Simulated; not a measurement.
**Li + BrH (LiHBr) radical: an exchange reaction of three atoms**

Aim: map the energy of Li + BrH (the system Li + BrH), spin multiplicity 2 over two coordinates, and find its wells, ridges and stiffness.

The runs use an electronic-structure code; UKS PBE-D4/def2-TZVPD.

**1. Reference: Li radical by itself, as typed**

input.yaml reads:

```yaml
crystal:
  periodic: [false, false, false]
  atoms:
    - { symbol: Li, position_ang: [0.0, 0.0, 0.0] }
magnetization:
  spin_polarized: true
  initial_magnetization: 1
basis:
  gaussian: { orbitals: def2-TZVPD }
hamiltonian:
  xc: pbe
```

Run with:

```
$ dft run input.yaml --threads 1 --pin off --max-ram 2560MiB --backend cpu --events-out ev --progress --plain --runs-dir out
```

The program printed:

```text
Warning: RAYON_NUM_THREADS=1 ignored (pool sized by the plan → 1); use --threads N
Engine: dft, aarch64-unknown-linux-gnu
Functional definition: PBE
  parameter kappa = 0.804
  parameter beta = 0.06672455060314922
  exchange = pbe_x(kappa = kappa, mu = beta*pi^2/3)
  correlation = pbe_c(beta = beta)
132 factors; their error is unknown
mean field evaluation 1: about -203.0485 eV, gradient 3.5e-1 eV
mean field evaluation 2: about -203.0492 eV, gradient 4.5e-2 eV
mean field evaluation 4: about -203.0491 eV, gradient 8.2e-3 eV
mean field evaluation 8: about -203.0491 eV, gradient 1.2e-5 eV
mean field -203.04913835 eV, -7.4619182026 hartree, gradient 1.2e-5 eV, S^2 0.750000; 0 other end points of the search recorded, 0 dependent functions left out
reference -203.04917151 eV, -7.4619194214 hartree; 2, 1 occupied and 15, 16 virtual orbitals, 132 factors
Total energy: -203.04917151 eV, -7.4619194214 hartree
```

It took 0.21 s on 1 thread of Arm Neoverse V2, shared host; peak memory 0.067 GiB.

**2. Reference run: HBr, relaxed**

input.yaml reads:

```yaml
crystal:
  periodic: [false, false, false]
  atoms:
    - { symbol: Br, position_ang: [0.0, 0.0, 0.0] }
    - { symbol: H, position_ang: [1.51, 0.0, 0.0] }
basis:
  gaussian: { orbitals: def2-TZVPD }
hamiltonian:
  xc: pbe
  dispersion: d4
output:
  forces: true
relax:
  f_tol: 0.003
  max_steps: 120
```

Run with:

```
$ dft run input.yaml --threads 1 --pin off --max-ram 2560MiB --backend cpu --events-out ev --progress --plain --runs-dir out
```

The program printed:

```text
Warning: RAYON_NUM_THREADS=1 ignored (pool sized by the plan → 1); use --threads N
The last accepted step is kept in <dir> (removed where the run ends without a failure and the disk answers)
[... 6 set-up lines as earlier in the session ...]
471 factors; their error is unknown
mean field evaluation 1: about -70051.9269 eV, gradient 9.7e0 eV
mean field evaluation 2: about -70052.0034 eV, gradient 5.7e0 eV
mean field evaluation 4: about -70052.0902 eV, gradient 1.0e-1 eV
mean field evaluation 8: about -70052.0849 eV, gradient 1.4e-1 eV
mean field evaluation 16: about -70052.0849 eV, gradient 1.2e-5 eV
mean field -70052.08492509 eV, -2574.3666379886 hartree, gradient 1.2e-5 eV, S^2 0.000000; 0 other end points of the search recorded, 0 dependent functions left out
the calculation of the forces begins
reference -70052.08496554 eV, -2574.3666394751 hartree; 18, 18 occupied and 48, 48 virtual orbitals, 471 factors
relax step   1: F+E_penalty+E_count = -70052.09174368 eV  Δ(F+E_penalty+E_count) = +0.000e0 eV  max|allowed force component| = 1.544e0 eV/Å  Δτ_max = 0.0000 Å  (25 SCF iters, accepted)
these checks for a lower state are left out or cut short: starts, cluster_reference, orbital_swaps, neighbouring_geometries, increment
471 factors; their error is unknown
mean field -70052.14787788 eV, -2574.3689514609 hartree, gradient 9.9e-6 eV, S^2 0.000000; 0 other end points of the search recorded, 0 dependent functions left out
the calculation of the forces begins
reference -70052.14791788 eV, -2574.3689529307 hartree; 18, 18 occupied and 48, 48 virtual orbitals, 471 factors
relax step   2: F+E_penalty+E_count = -70052.15467042 eV  Δ(F+E_penalty+E_count) = -6.293e-2 eV  max|allowed force component| = 1.679e-1 eV/Å  Δτ_max = 0.0350 Å  (30 SCF iters, accepted)
these checks for a lower state are left out or cut short: starts, cluster_reference, orbital_swaps, neighbouring_geometries, increment
471 factors; their error is unknown
mean field evaluation 32: about -70052.1485 eV, gradient 9.2e-6 eV
mean field -70052.14847329 eV, -2574.3689733419 hartree, gradient 9.2e-6 eV, S^2 0.000000; 0 other end points of the search recorded, 0 dependent functions left out
the calculation of the forces begins
reference -70052.14851324 eV, -2574.3689748100 hartree; 18, 18 occupied and 48, 48 virtual orbitals, 471 factors
relax step   3: F+E_penalty+E_count = -70052.15526297 eV  Δ(F+E_penalty+E_count) = -5.925e-4 eV  max|allowed force component| = 1.005e-2 eV/Å  Δτ_max = 0.0037 Å  (30 SCF iters, accepted)
these checks for a lower state are left out or cut short: starts, cluster_reference, orbital_swaps, neighbouring_geometries, increment
471 factors; their error is unknown
mean field -70052.14841072 eV, -2574.3689710424 hartree, gradient 9.2e-6 eV, S^2 0.000000; 0 other end points of the search recorded, 0 dependent functions left out
the calculation of the forces begins
reference -70052.14845069 eV, -2574.3689725111 hartree; 18, 18 occupied and 48, 48 virtual orbitals, 471 factors
relax step   4: F+E_penalty+E_count = -70052.15520143 eV  Δ(F+E_penalty+E_count) = +6.153e-5 eV  max|allowed force component| = 5.534e-2 eV/Å  Δτ_max = 0.0014 Å  (30 SCF iters, rejected (line search))
these checks for a lower state are left out or cut short: starts, cluster_reference, orbital_swaps, neighbouring_geometries, increment
471 factors; their error is unknown
mean field -70052.14847521 eV, -2574.3689734124 hartree, gradient 1.1e-5 eV, S^2 0.000000; 0 other end points of the search recorded, 0 dependent functions left out
the calculation of the forces begins
reference -70052.14851516 eV, -2574.3689748805 hartree; 18, 18 occupied and 48, 48 virtual orbitals, 471 factors
relax step   5: F+E_penalty+E_count = -70052.15526504 eV  Δ(F+E_penalty+E_count) = -2.077e-6 eV  max|allowed force component| = 3.575e-6 eV/Å  Δτ_max = 0.0002 Å  (19 SCF iters, accepted)
471 factors; their error is unknown
mean field -70052.14847521 eV, -2574.3689734124 hartree, gradient 4.7e-5 eV, S^2 0.000000; 1 other end points of the search recorded, 0 dependent functions left out
the calculation of the forces begins
reference -70052.14851516 eV, -2574.3689748805 hartree; 18, 18 occupied and 48, 48 virtual orbitals, 471 factors
Total energy: -70052.15530499 eV, -2574.3692244022 hartree
Atom 0 at     0.038569    -0.000000    -0.000000 Å, force     0.000003     0.000000    -0.000000 eV/Å
Atom 1 at     1.471431     0.000000     0.000000 Å, force    -0.000003     0.000000     0.000000 eV/Å
Dipole moment:     0.172502    -0.000000     0.000000 e Å
```

Wall time 4.8 s (1 thread of Arm Neoverse V2, shared host); peak memory 0.097 GiB.

The steps of the relaxation:

```tsv
step	energy from step 1 (eV)	largest force component (eV/Å)
1	0.0000	1.5438
2	-0.0629	0.1679
3	-0.0635	0.0100
4	-0.0635	0.0553
5	-0.0635	0.0000
```

The bond:

```tsv
bond	before (Å)	after (Å)	change (Å)
Br1–H2	1.510	1.433	-0.077
```

**3. Setting up the map**

- distance Li1–Br2: 17 values from 1.984 to 3.584 Å
- distance Br2–H3: 17 values from 1.208 to 2.808 Å

Nothing else is relaxed (the angle Li1–Br2–H3 is fixed at 180 degrees). Energies count from Li far from the relaxed BrH (each part in its own basis).

Of the runs on the grid, 3 are shown in the steps below; the others differ only in the two coordinates.

**4. Grid point distance Li1–Br2 = 2.166 Å, distance Br2–H3 = 2.808 Å**

input.yaml reads:

```yaml
crystal:
  periodic: [false, false, false]
  atoms:
    - { symbol: Li, position_ang: [-2.166, 0.0, 0.0] }
    - { symbol: Br, position_ang: [0.0, 0.0, 0.0] }
    - { symbol: H, position_ang: [2.808, 0.0, 0.0] }
magnetization:
  spin_polarized: true
  initial_magnetization: 1
basis:
  gaussian: { orbitals: def2-TZVPD }
hamiltonian:
  xc: pbe
  dispersion: d4
output:
  forces: true
```

Run with:

```
$ dft run input.yaml --threads 1 --pin off --max-ram 2560MiB --backend cpu --events-out ev --progress --plain --runs-dir out
```

The program printed:

```text
Warning: RAYON_NUM_THREADS=1 ignored (pool sized by the plan → 1); use --threads N
[... 6 set-up lines as earlier in the session ...]
636 factors; their error is unknown
mean field evaluation 1: about -70254.3661 eV, gradient 1.2e1 eV
mean field evaluation 2: about -70253.3454 eV, gradient 1.8e1 eV
mean field evaluation 4: about -70255.4261 eV, gradient 5.3e-1 eV
mean field evaluation 8: about -70255.4249 eV, gradient 1.0e-2 eV
mean field -70255.42486538 eV, -2581.8392429652 hartree, gradient 1.6e-5 eV, S^2 0.750764; 0 other end points of the search recorded, 0 dependent functions left out
the calculation of the forces begins
reference -70255.42492149 eV, -2581.8392450274 hartree; 20, 19 occupied and 63, 64 virtual orbitals, 636 factors
Total energy: -70255.45208410 eV, -2581.8402432350 hartree
Atom 0 at    -2.166000     0.000000     0.000000 Å, force    -0.152613    -0.000000    -0.000000 eV/Å
Atom 1 at     0.000000     0.000000     0.000000 Å, force     0.095343     0.000000     0.000000 eV/Å
Atom 2 at     2.808000     0.000000     0.000000 Å, force     0.057270    -0.000000    -0.000000 eV/Å
Dipole moment:    -1.522692     0.000000     0.000000 e Å
```

Run time: 2.4 s. Hardware: 1 thread of Arm Neoverse V2, shared host; peak memory 0.12 GiB.

On the map this point reads −24 kJ/mol.

**5. The run at distance Li1–Br2 = 2.852 Å, distance Br2–H3 = 1.472 Å**

input.yaml reads:

```yaml
crystal:
  periodic: [false, false, false]
  atoms:
    - { symbol: Li, position_ang: [-2.852, 0.0, 0.0] }
    - { symbol: Br, position_ang: [0.0, 0.0, 0.0] }
    - { symbol: H, position_ang: [1.472, 0.0, 0.0] }
magnetization:
  spin_polarized: true
  initial_magnetization: 1
basis:
  gaussian: { orbitals: def2-TZVPD }
hamiltonian:
  xc: pbe
  dispersion: d4
output:
  forces: true
```

Run with:

```
$ dft run input.yaml --threads 1 --pin off --max-ram 2560MiB --backend cpu --events-out ev --progress --plain --runs-dir out
```

The program printed:

```text
Warning: RAYON_NUM_THREADS=1 ignored (pool sized by the plan → 1); use --threads N
[... 6 set-up lines as earlier in the session ...]
636 factors; their error is unknown
mean field evaluation 1: about -70254.0397 eV, gradient 1.0e1 eV
mean field evaluation 2: about -70252.9869 eV, gradient 1.6e1 eV
mean field evaluation 4: about -70255.2711 eV, gradient 6.4e-1 eV
mean field evaluation 8: about -70255.2728 eV, gradient 2.0e-2 eV
mean field evaluation 16: about -70255.2686 eV, gradient 1.7e-5 eV
mean field -70255.26859761 eV, -2581.8335002308 hartree, gradient 1.7e-5 eV, S^2 0.750857; 1 other end points of the search recorded, 0 dependent functions left out
the calculation of the forces begins
reference -70255.26865524 eV, -2581.8335023486 hartree; 20, 19 occupied and 63, 64 virtual orbitals, 636 factors
Total energy: -70255.29584764 eV, -2581.8345016508 hartree
Atom 0 at    -2.852000     0.000000     0.000000 Å, force    -0.088289    -0.000000     0.000000 eV/Å
Atom 1 at     0.000000     0.000000     0.000000 Å, force    -0.321192     0.000000    -0.000000 eV/Å
Atom 2 at     1.472000     0.000000     0.000000 Å, force     0.409481    -0.000000     0.000000 eV/Å
Dipole moment:    -0.104240     0.000000     0.000000 e Å
```

Run time: 4 s. Hardware: 1 thread of Arm Neoverse V2, shared host; peak memory 0.12 GiB.

Energy on the map's scale: −9 kJ/mol.

**6. Grid point distance Li1–Br2 = 2.028 Å, distance Br2–H3 = 1.858 Å**

input.yaml reads:

```yaml
crystal:
  periodic: [false, false, false]
  atoms:
    - { symbol: Li, position_ang: [-2.028, 0.0, 0.0] }
    - { symbol: Br, position_ang: [0.0, 0.0, 0.0] }
    - { symbol: H, position_ang: [1.858, 0.0, 0.0] }
magnetization:
  spin_polarized: true
  initial_magnetization: 1
basis:
  gaussian: { orbitals: def2-TZVPD }
hamiltonian:
  xc: pbe
  dispersion: d4
output:
  forces: true
```

Run with:

```
$ dft run input.yaml --threads 1 --pin off --max-ram 2560MiB --backend cpu --events-out ev --progress --plain --runs-dir out
```

The program printed:

```text
Warning: RAYON_NUM_THREADS=1 ignored (pool sized by the plan → 1); use --threads N
[... 6 set-up lines as earlier in the session ...]
636 factors; their error is unknown
mean field evaluation 1: about -70253.9899 eV, gradient 1.1e1 eV
mean field evaluation 2: about -70250.1584 eV, gradient 2.1e1 eV
mean field evaluation 4: about -70254.9779 eV, gradient 1.9e0 eV
mean field evaluation 8: about -70254.9958 eV, gradient 2.9e-2 eV
mean field evaluation 16: about -70252.1081 eV, gradient 9.8e0 eV
mean field -70254.99578027 eV, -2581.8234743783 hartree, gradient 6.2e-6 eV, S^2 0.754260; 1 other end points of the search recorded, 0 dependent functions left out
the calculation of the forces begins
reference -70254.99583859 eV, -2581.8234765215 hartree; 20, 19 occupied and 63, 64 virtual orbitals, 636 factors
Total energy: -70255.01991265 eV, -2581.8243612271 hartree
Atom 0 at    -2.028000     0.000000     0.000000 Å, force    -2.020945     0.000000     0.000000 eV/Å
Atom 1 at     0.000000     0.000000     0.000000 Å, force     1.170974    -0.000000    -0.000000 eV/Å
Atom 2 at     1.858000     0.000000     0.000000 Å, force     0.849971     0.000000     0.000000 eV/Å
Dipole moment:    -1.399053    -0.000000    -0.000000 e Å
```

Run time: 4.3 s. Hardware: 1 thread of Arm Neoverse V2, shared host; peak memory 0.12 GiB.

On the map this point reads 18 kJ/mol.

**7. The map**

289 points were computed. Energies in kJ/mol, from Li far from the relaxed BrH (each part in its own basis); the table lists every other line.

| distance Br2–H3 (Å) ↓, distance Li1–Br2 (Å) → | 1.984 | 2.091 | 2.248 | 2.431 | 2.634 | 2.852 | 3.085 | 3.329 | 3.584 |
| --- | --- | --- | --- | --- | --- | --- | --- | --- | --- |
| 2.808 | −6 | −20 | −23 | −9 | 17 | 48 | 80 | 112 | 144 |
| 2.553 | −3 | −18 | −21 | −8 | 17 | 48 | 78 | 109 | 138 |
| 2.309 | 2 | −14 | −18 | −6 | 17 | 46 | 73 | 100 | 124 |
| 2.076 | 11 | −6 | −12 | −3 | 16 | 38 | 59 | 79 | 97 |
| 1.858 | 28 | 8 | −3 | −1 | 9 | 22 | 34 | 46 | 58 |
| 1.655 | 46 | 21 | 2 | −5 | −4 | 0 | 4 | 9 | 15 |
| 1.472 | 67 | 39 | 15 | 1 | −6 | −9 | −11 | −11 | −10 |
| 1.315 | 115 | 86 | 59 | 41 | 30 | 24 | 18 | 15 | 14 |
| 1.208 | 192 | 163 | 136 | 118 | 106 | 98 | 91 | 87 | 85 |

On the same grid, ⟨S²⟩ (ħ²):

```csv
"distance Br2–H3 (Å) ↓, distance Li1–Br2 (Å) →",1.984,2.091,2.248,2.431,2.634,2.852,3.085,3.329,3.584
2.808,0.751,0.751,0.751,0.751,0.751,0.751,0.752,0.755,0.763
2.553,0.751,0.751,0.751,0.752,0.752,0.754,0.756,0.764,0.782
2.309,0.752,0.752,0.752,0.753,0.755,0.758,0.765,0.775,0.787
2.076,0.753,0.753,0.754,0.756,0.759,0.763,0.767,0.770,0.771
1.858,0.754,0.755,0.756,0.757,0.758,0.759,0.759,0.758,0.757
1.655,0.754,0.754,0.754,0.754,0.754,0.753,0.753,0.752,0.751
1.472,0.752,0.752,0.751,0.751,0.751,0.751,0.751,0.750,0.750
1.315,0.750,0.750,0.750,0.750,0.750,0.750,0.750,0.750,0.750
1.208,0.750,0.750,0.750,0.750,0.750,0.750,0.750,0.750,0.750
```

Energy (kJ/mol) at eleven even steps along the easiest path on the interpolated surface, from distance Li1–Br2 = 2.166 Å, distance Br2–H3 = 2.808 Å: −24, −23, −20, −15, −8, −3, −8, −9, −10, −12, −11.

**8. Outcome**

| quantity | value |
| --- | --- |
| lowest point | distance Li1–Br2 = 2.166 Å, distance Br2–H3 = 2.808 Å, −24 kJ/mol |
| highest computed point | distance Li1–Br2 = 1.984 Å, distance Br2–H3 = 1.208 Å, 216 kJ/mol above the lowest |
| ⟨S²⟩ (ħ²) | 0.750 at distance Li1–Br2 = 2.852 Å, distance Br2–H3 = 1.208 Å to 0.788 at distance Li1–Br2 = 3.584 Å, distance Br2–H3 = 2.429 Å; 0.751 at the lowest point |
| time for the whole task | 20 min on 1 thread, shared host |

**Reading.** The lowest computed point is at distance Li1–Br2 = 2.166 Å, distance Br2–H3 = 2.808 Å, −24 kJ/mol from Li far from the relaxed BrH (each part in its own basis). It lies at the edge of the scanned range, so the true minimum may lie outside. The highest computed point, distance Li1–Br2 = 1.984 Å, distance Br2–H3 = 1.208 Å, lies 216 kJ/mol above the lowest. Two valleys reach the map's edge, at distance Li1–Br2 = 2.166 Å, distance Br2–H3 = 2.808 Å and at distance Li1–Br2 = 3.584 Å, distance Br2–H3 = 1.472 Å. On the interpolated surface the pass between them lies about 21 kJ/mol above the first of these points and 7.7 kJ/mol above the second.
